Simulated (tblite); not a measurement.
**NbH3O3F2 (SMILES [OH][Nb]([OH])([OH])([F])[F]): GFN1-xTB**

What is the vertical ionisation energy of NbH3O3F2 at GFN1-xTB? The job is set up through a Python script.

The results are computed with tblite 0.8.0.

7 further runs of the same task are left out: 7 set aside as unsound or not needed.

## (1) The system as given

NbH3O3F2: 9 atoms, total charge 0, spin state singlet. SMILES: `[OH][Nb]([OH])([OH])([F])[F]`. The coordinates come from a PBE0-D4/def2-TZVP relaxation. This is one conformer, not always the lowest.

Bond lengths: O1–Nb2 1.874 Å, Nb2–O3 1.877 Å, Nb2–O4 1.912 Å, Nb2–F5 1.891 Å, Nb2–F6 1.862 Å, O1–H7 0.960 Å, O3–H8 0.957 Å, O4–H9 0.963 Å. Some angles: O1–Nb2–O3 97.0°, O1–Nb2–O4 117.6°, O1–Nb2–F5 93.9°, O1–Nb2–F6 115.8°, O3–Nb2–O4 84.4°, O3–Nb2–F5 166.2°, O3–Nb2–F6 93.6°, O4–Nb2–F5 83.1°, O4–Nb2–F6 126.3°, F5–Nb2–F6 89.0°.

## (2) Energy and forces at GFN1-xTB

geom.xyz reads:

```xyz
9
start geometry
O      1.843700     0.058500     0.329000
Nb     0.027600     0.420200     0.040000
O     -0.653000    -0.808700     1.285300
O     -0.896200    -0.653700    -1.244600
F      0.352700     1.528700    -1.457500
F     -0.660000     1.896500     0.943600
H      2.220300    -0.644400     0.862700
H     -1.271700    -1.533800     1.367900
H     -0.874700    -0.309500    -2.143500
```

calc.py reads:

```python
import json
import numpy as np
from tblite.interface import Calculator
from tblite.interface import symbols_to_numbers

symbols = list(map(str, np.loadtxt("geom.xyz", skiprows=2, usecols=0, dtype=str, ndmin=1)))
numbers = np.array(symbols_to_numbers(symbols))
positions = np.loadtxt("geom.xyz", skiprows=2, usecols=(1, 2, 3), ndmin=2) / 0.52917721

xtb = Calculator("GFN1-xTB", numbers, positions, charge=0, uhf=0)
xtb.set("accuracy", 0.1)
xtb.add("spin-polarization", 1.0)
sp = xtb.singlepoint()

print(f"total energy: {sp.get('energy') * 627.5095:.8f} kcal/mol")
eps = np.atleast_2d(sp.get("orbital-energies")) * 27.211386
occ = np.atleast_2d(sp.get("orbital-occupations"))
filled = occ.sum(axis=0) if eps.shape[0] == 1 else occ[0]
homo = np.nonzero(filled > 0.5)[0].max()
print("  MO   occupation   energy/eV")
for i in range(max(0, homo - 4), min(eps.shape[1], homo + 5)):
    print(f"{i + 1:4d} {filled[i]:10.4f} {eps[0, i]:12.4f}")
mu = sp.get("dipole") * 2.541746
print(f"|mu|: {np.linalg.norm(mu):.4f} D, components " + " ".join(f"{c:.4f}" for c in mu))
q = sp.get("charges")
g = sp.get("gradient")
print("atom     charge      dE/dx        dE/dy        dE/dz   (Eh/bohr)")
for i, s in enumerate(symbols):
    print(f"{s:<2}{i + 1:<3} {q[i]:9.4f} {g[i, 0]:12.7f} {g[i, 1]:12.7f} {g[i, 2]:12.7f}")
print(f"gradient norm {np.linalg.norm(g):.6f} Eh/bohr")
out = {k: np.asarray(sp.get(k)).tolist() for k in ("energy", "gradient", "charges", "dipole", "orbital-energies", "orbital-occupations")}
out.update(symbols=symbols, positions=(positions * 0.529177210903).tolist())
json.dump(out, open("results.json", "w"))
```

Command:

```
$ python calc.py
```

The log of the run:

```text
------------------------------------------------------------
  cycle        total energy    energy error   density error
------------------------------------------------------------
      1     -27.21928491020  -2.7301417E+01   7.4614894E-01
      2     -27.98798903949  -7.6870413E-01   2.6900747E-01
      3     -27.93768939806   5.0299641E-02   2.2772967E-01
      4     -27.98149464137  -4.3805243E-02   1.7726312E-01
      5     -28.03478107523  -5.3286434E-02   4.8951261E-02
      6     -28.03504557570  -2.6450047E-04   4.5875898E-02
      7     -28.03982335829  -4.7777826E-03   1.1336632E-02
      8     -28.03997066941  -1.4731112E-04   7.6752764E-03
      9     -28.04010033677  -1.2966735E-04   1.2463908E-03
     10     -28.04010354501  -3.2082367E-06   4.1908581E-04
     11     -28.04010392788  -3.8287966E-07   7.6717789E-05
     12     -28.04010394000  -1.2110178E-08   2.4966487E-05
     13     -28.04010394142  -1.4217640E-09   3.1360392E-06
     14     -28.04010394139   3.1729286E-11   4.8568371E-06
     15     -28.04010394144  -5.4235727E-11   5.6012831E-08
------------------------------------------------------------

 total:                                   0.026 sec
total energy: -17595.43160424 kcal/mol
  MO   occupation   energy/eV
  16     1.0000     -12.7505
  17     1.0000     -12.6515
  18     1.0000     -12.5334
  19     1.0000     -12.4385
  20     1.0000     -12.3477
  21     0.0000      -9.0808
  22     0.0000      -8.9632
  23     0.0000      -7.9277
  24     0.0000      -7.5431
|mu|: 3.8207 D, components 0.0757 -3.7413 0.7715
atom     charge      dE/dx        dE/dy        dE/dz   (Eh/bohr)
O 1     -0.6685    0.0221449   -0.0022373    0.0024922
Nb2      1.8517    0.0047629    0.0056271    0.0019405
O 3     -0.6755   -0.0134685   -0.0195809    0.0126077
O 4     -0.6851   -0.0098558   -0.0114744   -0.0109910
F 5     -0.4612    0.0035287    0.0120856   -0.0181249
F 6     -0.4335   -0.0072314    0.0158721    0.0099349
H 7      0.3563   -0.0005234   -0.0005091    0.0002542
H 8      0.3608    0.0009042    0.0005644    0.0010564
H 9      0.3550   -0.0002616   -0.0003477    0.0008300
gradient norm 0.050267 Eh/bohr
```

Wall time 0.68 s (1 thread of Intel Xeon at 2.50GHz (Skylake/Cascade Lake), shared host).

## (3) The doublet cation, same level

calc.py reads:

```python
"""GFN1-xTB energy and gradient"""
import json
import numpy as np
from tblite.interface import Calculator
from tblite.interface import symbols_to_numbers

geometry = """
O      1.843700     0.058500     0.329000
Nb     0.027600     0.420200     0.040000
O     -0.653000    -0.808700     1.285300
O     -0.896200    -0.653700    -1.244600
F      0.352700     1.528700    -1.457500
F     -0.660000     1.896500     0.943600
H      2.220300    -0.644400     0.862700
H     -1.271700    -1.533800     1.367900
H     -0.874700    -0.309500    -2.143500
"""
lines = [l.split() for l in geometry.strip().splitlines()]
symbols = [l[0] for l in lines]
numbers = np.array(symbols_to_numbers(symbols))
positions = np.array([l[1:4] for l in lines], float) / 0.5291772

tb = Calculator("GFN1-xTB", numbers, positions, charge=1, uhf=1)
tb.set("verbosity", 0)
tb.set("accuracy", 0.1)
tb.add("spin-polarization", 1.0)
res = tb.singlepoint()

print(f"E(total): {res.get('energy') * 27.211386:.8f} eV")
eps = np.atleast_2d(res.get("orbital-energies")) * 27.211386
occ = np.atleast_2d(res.get("orbital-occupations"))
filled = occ.sum(axis=0) if eps.shape[0] == 1 else occ[0]
homo = np.nonzero(filled > 0.5)[0].max()
print(f"HOMO {eps[0, homo]:.4f} eV")
if homo + 1 < eps.shape[1]:
    print(f"LUMO {eps[0, homo + 1]:.4f} eV, gap {eps[0, homo + 1] - eps[0, homo]:.4f} eV")
mu = res.get("dipole") * 2.541746
print(f"Dipole moment: {np.linalg.norm(mu):.4f} D, components " + " ".join(f"{c:.4f}" for c in mu))
q = res.get("charges")
g = res.get("gradient")
print("atom     charge      dE/dx        dE/dy        dE/dz   (Eh/bohr)")
for i, s in enumerate(symbols):
    print(f"{s:<2}{i + 1:<3} {q[i]:9.4f} {g[i, 0]:12.7f} {g[i, 1]:12.7f} {g[i, 2]:12.7f}")
print(f"gradient norm {np.linalg.norm(g):.6f} Eh/bohr")
out = {k: np.asarray(res.get(k)).tolist() for k in ("energy", "gradient", "charges", "dipole", "orbital-energies", "orbital-occupations")}
out.update(symbols=symbols, positions=(positions * 0.529177210903).tolist())
json.dump(out, open("results.json", "w"))
```

Command:

```
$ python calc.py
```

The log of the run:

```text
E(total): -747.44919592 eV
HOMO -19.0360 eV
LUMO -15.0851 eV, gap 3.9509 eV
Dipole moment: 1.7811 D, components -0.2589 -1.7616 0.0435
atom     charge      dE/dx        dE/dy        dE/dz   (Eh/bohr)
O 1     -0.5968    0.0387910   -0.0052031    0.0054152
Nb2      2.1241   -0.0034228    0.0169896   -0.0150380
O 3     -0.5978   -0.0183016   -0.0301322    0.0224947
O 4     -0.5812   -0.0161698   -0.0213078   -0.0141423
F 5     -0.3007    0.0062267    0.0123979   -0.0136105
F 6     -0.2976   -0.0077150    0.0165976    0.0111363
H 7      0.4153   -0.0070722    0.0020366   -0.0022332
H 8      0.4233    0.0045336    0.0058531   -0.0026350
H 9      0.4114    0.0031301    0.0027682    0.0086127
gradient norm 0.076166 Eh/bohr
```

It took 0.6 s on 1 thread of Intel Xeon at 2.50GHz (Skylake/Cascade Lake), shared host.

## (4) Outcome

At GFN1-xTB:

| quantity | value |
| --- | --- |
| singlet NbH3O3F2: total energy | -28.04010 Eh |
| singlet NbH3O3F2: dipole moment | 3.82 D |
| singlet NbH3O3F2: HOMO energy | -12.35 eV |
| singlet NbH3O3F2: LUMO energy | -9.08 eV |
| singlet NbH3O3F2: HOMO–LUMO gap | 3.27 eV |
| singlet NbH3O3F2: largest force on an atom | 1.383 eV/Å |
| doublet cation: total energy | -27.46825 Eh |
| doublet cation: HOMO energy (as the program lists it) | -19.04 eV |
| doublet cation: LUMO energy (as the program lists it) | -15.09 eV |
| doublet cation: largest force on an atom | 2.150 eV/Å |
| vertical ionisation energy (to the doublet cation) | 15.561 eV |

What this shows: The vertical ionisation energy comes to 15.56 eV (1501 kJ/mol). The largest force (singlet NbH3O3F2) is 1.38 eV/Å: the shape isn't a stationary point for this species at this level. xTB total energies overstate such differences by several eV unless an empirical shift is taken off; none is applied here.
